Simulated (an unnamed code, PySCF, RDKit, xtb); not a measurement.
# C3H3Li: a search for the lowest isomer, part 2 of 2

Only the formula C3H3Li is given. Aim: find the structure of lowest free energy at 1000 K, then its properties.

xtb, the unnamed code and PySCF; isolated molecules. The steps go on from the part before.

### 12 Density, orbitals and dipole (PBE0/def2-TZVPD)

Input file input.yaml:

```yaml
crystal:
  periodic: [false, false, false]
  atoms:
    - symbol: C
      position_ang: [0.654991, 1.248082, 0.704904]
    - symbol: C
      position_ang: [1.444535, -1.225365, 0.019016]
    - symbol: C
      position_ang: [1.015306, 0.119775, 0.391828]
    - symbol: Li
      position_ang: [0.104954, 2.972021, 1.183164]
    - symbol: H
      position_ang: [1.168056, -1.463704, -1.013922]
    - symbol: H
      position_ang: [0.988679, -1.985586, 0.662805]
    - symbol: H
      position_ang: [2.531279, -1.337524, 0.100357]
basis:
  gaussian:
    orbitals: def2-TZVPD
hamiltonian:
  xc: {name: PBE0}
output: {forces: true, orbitals: {seedname: orbitals}}
```

Started as:

```console
$ dft run input.yaml --threads 2 --pin off --max-ram 4350MiB --events-out events.jsonl --progress --plain --runs-dir runs
```

What it wrote, shortened:

```text
Warning: RAYON_NUM_THREADS=2 ignored (pool sized by the plan → 2); use --threads N
Functional definition: PBE0
  name "PBE0"
[...]
840 factors; their error is unknown
[...]
mean field -3359.36658117 eV, -123.4544447977 hartree, gradient 2.6e-5 eV, S^2 0.000000; 0 other end points of the search recorded, 0 dependent functions left out
[...]
reference -3359.36663923 eV, -123.4544469312 hartree; 12, 12 occupied and 143, 143 virtual orbitals, 840 factors
Total energy: -3359.36663923 eV, -123.4544469312 hartree
Atom 0 at     0.654991     1.248082     0.704904 Å, force     0.055358    -0.172022    -0.048159 eV/Å
Atom 1 at     1.444535    -1.225365     0.019016 Å, force    -0.033707     0.106548     0.029165 eV/Å
Atom 2 at     1.015306     0.119775     0.391828 Å, force     0.025385    -0.081717    -0.021780 eV/Å
Atom 3 at     0.104954     2.972021     1.183164 Å, force    -0.018071     0.056508     0.015653 eV/Å
Atom 4 at     1.168056    -1.463704    -1.013922 Å, force     0.001696     0.026445     0.035166 eV/Å
Atom 5 at     0.988679    -1.985586     0.662805 Å, force     0.006890     0.041427    -0.013133 eV/Å
Atom 6 at     2.531279    -1.337524     0.100357 Å, force    -0.037550     0.022809     0.003089 eV/Å
Dipole moment:    -0.326297     1.022658     0.283808 e Å
```

It took 2.5 s on 2 threads of Arm Neoverse V1, shared host.

### 13 Frequencies after a tight-binding relaxation (GFN2-xTB)

Input file start.xyz:

```xyz
7
c201
C      0.654991     1.248082     0.704904
C      1.444535    -1.225365     0.019016
C      1.015306     0.119775     0.391828
Li     0.104954     2.972021     1.183164
H      1.168056    -1.463704    -1.013922
H      0.988679    -1.985586     0.662805
H      2.531279    -1.337524     0.100357
```

Started as:

```console
$ xtb start.xyz --gfn 2 --ohess tight
```

What it wrote, shortened:

```text
* xtb version 6.7.1
[...]
          :  # basis functions                  19          :
[...]
          :  # electrons                        16          :
[...]
          :  Hamiltonian                  GFN2-xTB          :
[...]
          :  net charge                          0          :
          :  unpaired electrons                  0          :
[...]
   *** convergence criteria satisfied after 11 iterations ***
[...]
   *** GEOMETRY OPTIMIZATION CONVERGED AFTER 5 ITERATIONS ***
[...]
   *** convergence criteria satisfied after 3 iterations ***
[...]
         ::                     SUMMARY                     ::
         :::::::::::::::::::::::::::::::::::::::::::::::::::::
         :: total energy              -8.129648346165 Eh    ::
         :: gradient norm              0.000096490081 Eh/a0 ::
         :: HOMO-LUMO gap              4.230117883889 eV    ::
         ::.................................................::
         :: SCC energy                -8.314926408235 Eh    ::
         :: -> isotropic ES            0.027103622865 Eh    ::
         :: -> anisotropic ES          0.008566144057 Eh    ::
         :: -> anisotropic XC          0.001432650844 Eh    ::
         :: -> dispersion             -0.002583365274 Eh    ::
         :: repulsion energy           0.185278062070 Eh    ::
         :: add. restraining           0.000000000000 Eh    ::
         :: total charge               0.000000000000 e     ::
         :::::::::::::::::::::::::::::::::::::::::::::::::::::
[...]
         8        2.0000           -0.3348363              -9.1114 (HOMO)
         9                         -0.1793824              -4.8812 (LUMO)
[...]
     #   Z          covCN         q      C6AA      α(0)
     1   6          1.748    -0.310    40.958    10.351
     2   6          3.752    -0.083    22.142     6.710
     3   6          1.984    -0.054    32.520     9.209
     4   3          0.791     0.363    44.386    21.128
     5   1          0.924     0.028     2.612     2.527
     6   1          0.924     0.028     2.612     2.527
     7   1          0.924     0.028     2.612     2.527
[...]
          | TOTAL ENERGY               -8.129648346165 Eh   |
          | TOTAL ENTHALPY             -8.077873962989 Eh   |
          | TOTAL FREE ENERGY          -8.109827918178 Eh   |
          | GRADIENT NORM               0.000096506393 Eh/α |
[...]
```

### 14 Electronic excitations (TD-B3LYP/def2-SVPD)

An in-house driver calls PySCF's response routines at TD-B3LYP/def2-SVPD; it has no typed input.

What it wrote:

```text
coarse grid: 6192 points
cycle   1  E = -123.3870169205  dE =  2.198e-01  |g| = 5.493e-01  |ddm| = 5.065e+00
cycle   2  E = -123.2299144049  dE =  1.571e-01  |g| = 8.613e-01  |ddm| = 3.567e+00
cycle   3  E = -123.4727931799  dE = -2.429e-01  |g| = 2.034e-01  |ddm| = 1.959e+00
cycle   4  E = -123.4834730420  dE = -1.068e-02  |g| = 5.076e-02  |ddm| = 3.238e-01
cycle   5  E = -123.4841790790  dE = -7.060e-04  |g| = 1.600e-02  |ddm| = 1.180e-01
cycle   6  E = -123.4842435839  dE = -6.450e-05  |g| = 1.970e-03  |ddm| = 2.649e-02
cycle   7  E = -123.4842447648  dE = -1.181e-06  |g| = 2.210e-04  |ddm| = 7.632e-03
final grid: 60592 points
cycle   8  E = -123.5053881826  dE = -2.550e-05  |g| = 4.141e-03  |ddm| = 1.287e-01
cycle   9  E = -123.5053850713  dE =  3.111e-06  |g| = 5.355e-03  |ddm| = 2.025e-02
cycle  10  E = -123.5053925894  dE = -7.518e-06  |g| = 1.575e-03  |ddm| = 9.833e-03
cycle  11  E = -123.5053932499  dE = -6.606e-07  |g| = 6.523e-05  |ddm| = 2.108e-03
cycle  12  E = -123.5053932507  dE = -7.834e-10  |g| = 4.875e-05  |ddm| = 4.816e-04
cycle  13  E = -123.5053932514  dE = -6.379e-10  |g| = 7.676e-06  |ddm| = 1.149e-04
converged SCF energy = -123.5053932514

Static polarisability (au): isotropic 49.700, principal 38.162 38.163 72.775

Singlet excitations
state   eV       nm        f      main configurations
  1   3.5264    351.6   0.01064   H->L 0.87, H-1->L 0.13
  2   3.5286    351.4   0.01067   H-1->L 0.87, H->L 0.13
  3   4.6484    266.7   0.00014   H-1->L+1 0.35, H->L+2 0.34, H->L+1 0.15
  4   4.6485    266.7   0.00014   H-1->L+2 0.34, H->L+1 0.34, H-1->L+1 0.15
  5   4.6574    266.2   0.00000   H->L+2 0.47, H-1->L+1 0.47
  6   4.9854    248.7   0.01778   H-2->L 0.96
  7   5.2663    235.4   0.27564   H-1->L+2 0.46, H->L+1 0.46
  8   5.4785    226.3   0.01682   H->L+3 0.86, H-1->L+3 0.13

Triplet excitations (Tamm-Dancoff, eV): 3.5356 3.5377 4.2792
```

The roots found:

```csv
excited state,energy (eV),strength
1,3.526,0.0106
2,3.529,0.0107
3,4.648,0.0001
4,4.649,0.0001
5,4.657,0.0000
6,4.985,0.0178
7,5.266,0.2756
8,5.479,0.0168
```

### 15 NMR shieldings (GIAO PBE0/pcSseg-1)

An in-house driver calls PySCF's response routines at GIAO PBE0/pcSseg-1; it has no typed input.

What it wrote:

```text
coarse grid: 6192 points
cycle   1  E = -123.2921148470  dE =  2.400e-01  |g| = 5.330e-01  |ddm| = 2.524e+00
cycle   2  E = -123.2074212981  dE =  8.469e-02  |g| = 7.365e-01  |ddm| = 1.386e+00
cycle   3  E = -123.3689049585  dE = -1.615e-01  |g| = 1.987e-01  |ddm| = 8.530e-01
cycle   4  E = -123.3792458025  dE = -1.034e-02  |g| = 3.073e-02  |ddm| = 1.632e-01
cycle   5  E = -123.3794931216  dE = -2.473e-04  |g| = 9.996e-03  |ddm| = 3.979e-02
cycle   6  E = -123.3795171129  dE = -2.399e-05  |g| = 1.434e-03  |ddm| = 6.982e-03
cycle   7  E = -123.3795177403  dE = -6.274e-07  |g| = 1.683e-04  |ddm| = 2.294e-03
final grid: 60592 points
cycle   8  E = -123.3951997151  dE = -2.172e-05  |g| = 5.780e-03  |ddm| = 6.328e-02
cycle   9  E = -123.3951983424  dE =  1.373e-06  |g| = 6.273e-03  |ddm| = 1.066e-02
cycle  10  E = -123.3952088605  dE = -1.052e-05  |g| = 1.392e-03  |ddm| = 5.769e-03
cycle  11  E = -123.3952093545  dE = -4.940e-07  |g| = 1.386e-04  |ddm| = 1.068e-03
cycle  12  E = -123.3952093596  dE = -5.057e-09  |g| = 3.599e-05  |ddm| = 1.644e-04
cycle  13  E = -123.3952093599  dE = -2.900e-10  |g| = 1.119e-05  |ddm| = 4.668e-05
converged SCF energy = -123.3952093599

GIAO shielding tensors (ppm)
atom      isotropic    diamagn.    paramagn.     s11        s22        s33       span
  0 C       73.486     252.069    -178.583    -20.463    -20.462    261.383    281.846
  1 C      179.390     246.670     -67.279    171.026    171.027    196.118     25.092
  2 C       80.078     271.209    -191.131    -28.033    -28.030    296.298    324.331
  3 Li      89.295     100.692     -11.398     81.159     81.159    105.566     24.407
  4 H       29.750      29.053       0.697     24.956     28.143     36.151     11.195
  5 H       29.749      28.315       1.434     24.955     28.143     36.150     11.194
  6 H       29.750      25.766       3.984     24.956     28.143     36.151     11.195
```

Isotropic shieldings, averaged over atoms that the bond graph makes equivalent (absolute, not shifts):

```csv
atoms,shielding (ppm)
C1,73.5
C2,179.4
C3,80.1
Li4,89.3
"H5, H6, H7",29.75
```

### 16 The cation at the same geometry (PBE0/def2-TZVPD)

input.yaml: that of step 12 with these lines changed.

```diff
@@ -18,6 +18,5 @@
 basis:
-  gaussian:
-    orbitals: def2-TZVPD
-hamiltonian:
-  xc: {name: PBE0}
-output: {forces: true, orbitals: {seedname: orbitals}}
+  gaussian: {orbitals: def2-TZVPD}
+total_charge: 1
+magnetization: {spin_polarized: true, initial_magnetization: 1}
+hamiltonian: {xc: pbe0}
```

Started as:

```console
$ dft run input.yaml --threads 2 --pin off --max-ram 4350MiB --events-out events.jsonl --progress --plain --runs-dir runs
```

What it wrote:

```text
Warning: RAYON_NUM_THREADS=2 ignored (pool sized by the plan → 2); use --threads N
[... 2 set-up lines as earlier in the session ...]
  parameter a = 0.25
  parameter kappa = 0.804
  parameter beta = 0.06672455060314922
  exchange = (1 - a)*pbe_x(kappa = kappa, mu = beta*pi^2/3) + a*exact_x
  correlation = pbe_c(beta = beta)
840 factors; their error is unknown
mean field evaluation 1: about -3342.1048 eV, gradient 4.3e1 eV
mean field evaluation 2: about -3343.4828 eV, gradient 3.9e1 eV
mean field evaluation 4: about -3351.2488 eV, gradient 3.2e0 eV
mean field evaluation 8: about -3351.2962 eV, gradient 6.6e-2 eV
mean field evaluation 16: about -3351.2917 eV, gradient 3.4e-4 eV
mean field evaluation 32: about -3351.2918 eV, gradient 2.1e-3 eV
mean field evaluation 64: about -3351.2916 eV, gradient 1.9e-1 eV
mean field -3351.29177556 eV, -123.1577011647 hartree, gradient 3.1e-6 eV, S^2 0.752619; 8 other end points of the search recorded, 0 dependent functions left out
reference -3351.29180453 eV, -123.1577022292 hartree; 12, 11 occupied and 143, 144 virtual orbitals, 840 factors
Total energy: -3351.29180453 eV, -123.1577022292 hartree
```

It took 63 s on 2 threads of Arm Neoverse V1, shared host.

Difference from the parent: 8.07 eV.

### 17 The anion at the same geometry (PBE0/def2-TZVPD)

Input file input.yaml:

```yaml
crystal:
  periodic: [false, false, false]
  atoms:
    - {symbol: C, position_ang: [0.654991, 1.248082, 0.704904]}
    - {symbol: C, position_ang: [1.444535, -1.225365, 0.019016]}
    - {symbol: C, position_ang: [1.015306, 0.119775, 0.391828]}
    - {symbol: Li, position_ang: [0.104954, 2.972021, 1.183164]}
    - {symbol: H, position_ang: [1.168056, -1.463704, -1.013922]}
    - {symbol: H, position_ang: [0.988679, -1.985586, 0.662805]}
    - {symbol: H, position_ang: [2.531279, -1.337524, 0.100357]}
basis:
  gaussian:
    orbitals: def2-TZVPD
magnetization:
  spin_polarized: true
  initial_magnetization: 1
total_charge: -1
scf:
  lower_state_search: off
hamiltonian:
  xc: pbe0
```

Started as:

```console
$ dft run input.yaml --threads 2 --pin off --max-ram 4350MiB --events-out events.jsonl --progress --plain --runs-dir runs
```

What it wrote, shortened:

```text
Warning: RAYON_NUM_THREADS=2 ignored (pool sized by the plan → 2); use --threads N
[... 2 set-up lines as earlier in the session ...]
[...]
840 factors; their error is unknown
[...]
a density is far from that of the atoms, so the factors are made again for it
1147 factors; integrals over basis functions are off by at most 8.0e-4 eV
mean field -3359.72366614 eV, -123.4675674283 hartree, gradient 1.8e-6 eV, S^2 0.750093; 0 other end points of the search recorded, 0 dependent functions left out
reference -3359.72375481 eV, -123.4675706866 hartree; 13, 12 occupied and 142, 143 virtual orbitals, 1147 factors
Total energy: -3359.72375481 eV, -123.4675706866 hartree
Checks for a lower state left out: stability, starts, cluster_reference, orbital_swaps, neighbouring_geometries, increment
```

It took 3.9 s on 2 threads of Arm Neoverse V1, shared host.

Parent less the species with the added electron: 0.36 eV.

### 18 The triplet at the same geometry (PBE0/def2-TZVPD)

Input file input.yaml:

```yaml
crystal:
  periodic: [false, false, false]
  atoms:
    - symbol: C
      position_ang: [0.654991, 1.248082, 0.704904]
    - symbol: C
      position_ang: [1.444535, -1.225365, 0.019016]
    - symbol: C
      position_ang: [1.015306, 0.119775, 0.391828]
    - symbol: Li
      position_ang: [0.104954, 2.972021, 1.183164]
    - symbol: H
      position_ang: [1.168056, -1.463704, -1.013922]
    - symbol: H
      position_ang: [0.988679, -1.985586, 0.662805]
    - symbol: H
      position_ang: [2.531279, -1.337524, 0.100357]
basis:
  gaussian:
    orbitals: def2-TZVPD
magnetization:
  spin_polarized: true
  initial_magnetization: 2
hamiltonian:
  xc: pbe0
```

Started as:

```console
$ dft run input.yaml --threads 2 --pin off --max-ram 4350MiB --events-out events.jsonl --progress --plain --runs-dir runs
```

What it wrote, shortened:

```text
Warning: RAYON_NUM_THREADS=2 ignored (pool sized by the plan → 2); use --threads N
[... 2 set-up lines as earlier in the session ...]
[...]
840 factors; their error is unknown
[...]
mean field -3355.14481356 eV, -123.2992976995 hartree, gradient 8.5e-6 eV, S^2 2.003757; 9 other end points of the search recorded, 0 dependent functions left out
reference -3355.14485129 eV, -123.2992990862 hartree; 13, 11 occupied and 142, 144 virtual orbitals, 840 factors
Total energy: -3355.14485129 eV, -123.2992990862 hartree
```

It took 1.9 min on 2 threads of Arm Neoverse V1, shared host; peak memory 0.46 GiB.

It lies 4.22 eV above the singlet.

### 19 Stability of the closed-shell solution (PBE0/def2-SVP)

Input file mol.xyz:

```xyz
7
C3H3Li
C      0.654991     1.248082     0.704904
C      1.444535    -1.225365     0.019016
C      1.015306     0.119775     0.391828
Li     0.104954     2.972021     1.183164
H      1.168056    -1.463704    -1.013922
H      0.988679    -1.985586     0.662805
H      2.531279    -1.337524     0.100357
```

Input file calc.py:

```python
# [Li][C]#CC
from pyscf import gto, dft

mol = gto.Mole()
mol.atom = 'mol.xyz'
mol.spin = 0
mol.basis = 'def2-svp'
mol.verbose = 3
mol.max_memory = 3100
mol.build()

mf = dft.RKS(mol)
mf.xc = 'pbe0'
mf = mf.density_fit(auxbasis='def2-universal-jkfit')
mf.grids.level = 3
mf.max_cycle = 100
mf.kernel()
if not mf.converged:
    mf = mf.newton().run(mf.mo_coeff, mf.mo_occ)

energy = mf.e_tot
print('E(%s) = %.9f' % ('PBE0', energy))
mo_i, mo_e, stable_i, stable_e = mf.stability(internal=True, external=True, return_status=True)
print('stable: internal', stable_i, 'external', stable_e)
```

Started as:

```console
$ OMP_NUM_THREADS=2 python calc.py
```

What it wrote:

```text
converged SCF energy = -123.32071582695
E(PBE0) = -123.320715827
<class 'pyscf.df.df_jk.DFRKS'> wavefunction is stable in the internal stability analysis
<class 'pyscf.df.df_jk.DFRKS'> wavefunction is stable in the real -> complex stability analysis
<class 'pyscf.df.df_jk.DFRKS'> wavefunction is stable in the RHF/RKS -> UHF/UKS stability analysis
stable: internal True external True
```

### 20 Summary of results

This closing draws on all 2 parts.

```
                                                        quantity                                                                    value
                                          lowest structure found                                                 [Li][C]#CC, singlet, C3v
                                                   next finalist                [CH]1[Li]2[CH2][C]12 ‡, singlet, 3.3 kcal/mol higher in G
                       share at equilibrium, among the finalists                                                                   84.3 %
                                                          funnel  43 starts, 15 minima at GFN2-xTB, 8 screening runs, 3 relaxed, 2 ranked
harmonic wavenumbers, lowest and highest (B3LYP-D3(BJ)/6-311G**)                                                        117 and 3051 cm⁻¹
                             rotational constants, same geometry                                                       5.367, 0.1422 cm⁻¹
                                 dipole moment (PBE0/def2-TZVPD)                                                                   5.33 D
                                   HOMO energy (PBE0/def2-TZVPD)                                                                 -5.81 eV
                                   LUMO energy (PBE0/def2-TZVPD)                                                                 -1.00 eV
                                 HOMO–LUMO gap (PBE0/def2-TZVPD)                                                                  4.81 eV
                          lowest excitation (TD-B3LYP/def2-SVPD)                                                      3.53 eV (f = 0.011)
             lowest triplet excitation, same level, Tamm-Dancoff                                                                  3.54 eV
                                      vertical ionisation energy                                                                  8.07 eV
                                      vertical electron affinity                                                                  0.36 eV
                                   vertical triplet less singlet                                                                 +4.22 eV
```

The lowest structure found is `[Li][C]#CC`. The margin, 3.3 kcal/mol, is modest. Lowest found is not proven lowest: the search is finite, and each finalist counts with one conformer. Patterns outside the rules of the enumeration were met only by chance. Bonds to the alkali or alkaline-earth atom are largely ionic, and its place along soft bends is ill-defined.

‡ marks the bonded skeleton alone, with all bonds drawn single: no Lewis structure was assigned that passes a check against the bond lengths.
